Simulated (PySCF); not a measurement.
# C3H10NPSi: runs on many settings, part 2 of 2

PySCF 2.14.0. Atoms count from 0.

## (4) Ultraviolet spectrum: PBE00/def2-SVPD

What the job is given:

```
{"job": {"kind": "uv", "xc": "PBE00", "basis": "def2-SVPD", "nstates": 6, "ntriplets": 0, "tda": false, "scf": {"max_cycle": 5}}, "charge": 0, "multiplicity": 1}
C     -1.479181    -1.698042     0.138068
P     -0.258554    -0.358120     0.009630
N      1.198526    -0.904984    -0.131455
Si     2.660630     0.002209    -0.219533
C     -0.876342     1.137708     0.843452
C     -1.023646     1.129297    -0.712168
H     -1.301437    -2.238281     1.066161
H     -2.488172    -1.294098     0.121231
H     -1.322943    -2.375950    -0.698696
H      3.672232    -1.032767    -0.405492
H      2.674580     0.958855    -1.337124
H      2.913855     0.775983     1.005261
H     -1.798220     1.127601     1.409226
H     -0.152845     1.839749     1.237030
H     -0.390346     1.827738    -1.243328
H     -2.035735     1.112048    -1.093674
```

Method: PBE00/def2-SVPD.

Output:

```text
KeyError: "LibXCFunctional: name 'PBE00' not found."
```

Wall time 0.7 s (1 thread, shared host).

Diagnosis: No functional is called PBE00: the name is misspelt. The remedy is to type the name correctly.

## (5) Ultraviolet spectrum: PBE00/def2-SVPD

What the job is given:

```
{"job": {"kind": "uv", "xc": "PBE00", "basis": "def2-SVPD", "nstates": 25, "ntriplets": 5, "tda": false, "scf": {"level_shift": 0.9, "max_cycle": 72}}, "charge": 0, "multiplicity": 1}
C     -0.782487    -0.898264     0.073038
P     -0.136775    -0.189445     0.005094
N      0.634020    -0.478737    -0.069540
Si     1.407473     0.001169    -0.116133
C     -0.463585     0.601848     0.446186
C     -0.541509     0.597398    -0.376737
H     -0.688460    -1.184051     0.563999
H     -1.316243    -0.684578     0.064131
H     -0.699837    -1.256878    -0.369610
H      1.942611    -0.546334    -0.214505
H      1.414853     0.507234    -0.707339
H      1.541429     0.410495     0.531783
H     -0.951258     0.596501     0.745481
H     -0.080855     0.973227     0.654389
H     -0.206493     0.966873    -0.657721
H     -1.076904     0.588273    -0.578554
```

With the program's defaults for keys left out, this is: PBE00/def2-SVPD.

Output:

```text
KeyError: "LibXCFunctional: name 'PBE00' not found."
```

Run time: 0.6 s. Hardware: 1 thread, shared host.

Why it failed: No functional is called PBE00: the name is misspelt. Cure: type the name correctly.

## (6) NMR shieldings: PBE0/MINI

What the job is given:

```
{"job": {"kind": "nmr", "xc": "PBE0", "basis": "MINI", "pop": false, "grid": 4}, "charge": 0, "multiplicity": 1}
C     -1.479181    -1.698042     0.138068
P     -0.258554    -0.358120     0.009630
N      1.198526    -0.904984    -0.131455
Si     2.660630     0.002209    -0.219533
C     -0.876342     1.137708     0.843452
C     -1.023646     1.129297    -0.712168
H     -1.301437    -2.238281     1.066161
H     -2.488172    -1.294098     0.121231
H     -1.322943    -2.375950    -0.698696
H      3.672232    -1.032767    -0.405492
H      2.674580     0.958855    -1.337124
H      2.913855     0.775983     1.005261
H     -1.798220     1.127601     1.409226
H     -0.152845     1.839749     1.237030
H     -0.390346     1.827738    -1.243328
H     -2.035735     1.112048    -1.093674
```

With the program's defaults for keys left out, this is: GIAO PBE0/MINI NMR shielding, non-relativistic, gas phase.

Output:

```text
coarse grid: 13768 points
cycle   1  E = -800.3448878858  dE =  8.672e-01  |g| = 6.452e-01  |ddm| = 5.829e+00
cycle   2  E = -799.5687857593  dE =  7.761e-01  |g| = 1.796e+00  |ddm| = 4.330e+00
cycle   3  E = -800.4867255142  dE = -9.179e-01  |g| = 1.746e-01  |ddm| = 3.352e+00
cycle   4  E = -800.4972701801  dE = -1.054e-02  |g| = 5.891e-02  |ddm| = 4.542e-01
cycle   5  E = -800.4983585623  dE = -1.088e-03  |g| = 9.037e-03  |ddm| = 1.081e-01
cycle   6  E = -800.4983858693  dE = -2.731e-05  |g| = 2.201e-03  |ddm| = 1.973e-02
cycle   7  E = -800.4983876600  dE = -1.791e-06  |g| = 2.105e-04  |ddm| = 5.211e-03
final grid: 328776 points
cycle   8  E = -800.5215769426  dE = -1.151e-05  |g| = 3.365e-03  |ddm| = 1.915e-02
cycle   9  E = -800.5215780990  dE = -1.156e-06  |g| = 2.958e-03  |ddm| = 1.235e-02
cycle  10  E = -800.5215809273  dE = -2.828e-06  |g| = 8.903e-04  |ddm| = 6.552e-03
cycle  11  E = -800.5215811786  dE = -2.512e-07  |g| = 7.406e-05  |ddm| = 1.739e-03
cycle  12  E = -800.5215811808  dE = -2.221e-09  |g| = 1.920e-05  |ddm| = 2.150e-04
cycle  13  E = -800.5215811809  dE = -1.166e-10  |g| = 8.712e-06  |ddm| = 5.243e-05
converged SCF energy = -800.5215811809

GIAO shielding tensors (ppm)
atom      isotropic    diamagn.    paramagn.     s11        s22        s33       span
  0 C      205.828     243.973     -38.145    188.600    205.747    223.136     34.536
  1 P      749.303     958.339    -209.037    606.269    678.658    962.980    356.711
  2 N      405.020     313.641      91.379    229.058    487.295    498.707    269.649
  3 Si     697.688     874.887    -177.198    641.666    650.221    801.178    159.512
  4 C      226.343     247.032     -20.688    198.051    218.900    262.079     64.029
  5 C      226.244     247.109     -20.865    198.532    218.847    261.355     62.824
  6 H       28.815      26.456       2.359     22.709     25.999     37.738     15.029
  7 H       29.877      27.796       2.081     21.966     28.233     39.431     17.465
  8 H       28.905      26.457       2.448     22.385     26.516     37.814     15.430
  9 H       27.738      29.221      -1.482     22.687     25.035     35.494     12.807
 10 H       28.286      28.489      -0.203     23.251     26.192     35.417     12.166
 11 H       28.230      28.472      -0.242     23.288     25.931     35.471     12.182
 12 H       29.967      29.617       0.350     23.632     25.737     40.533     16.902
 13 H       29.793      27.555       2.238     23.480     26.590     39.310     15.830
 14 H       29.697      27.576       2.121     23.248     26.537     39.305     16.057
 15 H       29.986      29.714       0.272     23.668     25.779     40.512     16.845
```

Wall time 29 s (1 thread, shared host).

This run: δ C0 20.9, C4 0.4, P1 81.1, N2 -103.5, H9 2.64, H6 1.52 ppm (means over like atoms).

## (7) Comparing the runs: NMR shifts

Shifts (ppm) of some atoms, chosen among heavy atoms and hydrogens apart, means over like atoms, with basis size and wall time:

| run | C0 | C4 | H9 | H13 | P1 | N2 | Si3 | functions | time |
| --- | --- | --- | --- | --- | --- | --- | --- | --- | --- |
| KT3/cc-pVDZ | 17.2 | 11.2 | 4.69 | 1.66 | 150.0 | 3.8 | -62.9 | 142 | 1.9 min |
| PBE0/MINI | 20.9 | 0.4 | 2.64 | 0.98 | 81.1 | -103.5 | -81.9 | 48 | 29 s |

## (8) Results

This closing draws on all 2 parts.

| quantity | value |
| --- | --- |
| ¹³C shifts against TMS (KT3/cc-pVDZ, means over atoms taken as alike) | 17.2, 11.2 ppm |
| ¹H shifts against TMS (KT3/cc-pVDZ, means over atoms taken as alike) | 4.69, 1.66, 1.50, 0.85 ppm |
| ³¹P shifts against PH3 (KT3/cc-pVDZ) | 150.0 ppm |
| ¹⁵N shifts against NH3 (KT3/cc-pVDZ) | 3.8 ppm |
| ²⁹Si shifts against TMS (KT3/cc-pVDZ) | -62.9 ppm |
| surface potential, least and greatest | -1.53 V and 1.21 V |
| largest coupling of the table (PW91/aug-cc-pVDZ) | ¹J(Si,H) Si3–H9, -163.5 Hz |
| range of the shift of N2 | -103.5 to 3.8 ppm |
| property runs in this session | 5, of which 2 failed and 1 gave unsound results |

In words: Single values in the summary come from the first run of each kind that ended normally (KT3/cc-pVDZ; PW91/aug-cc-pVDZ), which need not be the best level. At KT3/cc-pVDZ: The widest tensor belongs to P1: span 387 ppm, with a paramagnetic part of -474 ppm. Of the pairs tabulated at PW91/aug-cc-pVDZ, Si3–H9 (mean over like pairs) couples most strongly (-163.5 Hz; Fermi contact -163.9 Hz). Couplings across rotatable bonds belong to this one conformer; where others are populated, the observed values are averages. Across the 2 runs the shift of N2 moves most, between -103.5 (PBE0/MINI) and 3.8 ppm (KT3/cc-pVDZ). A minimal basis is unusable for shieldings, so that end is no result. Couplings from bases without tight functions are rough.
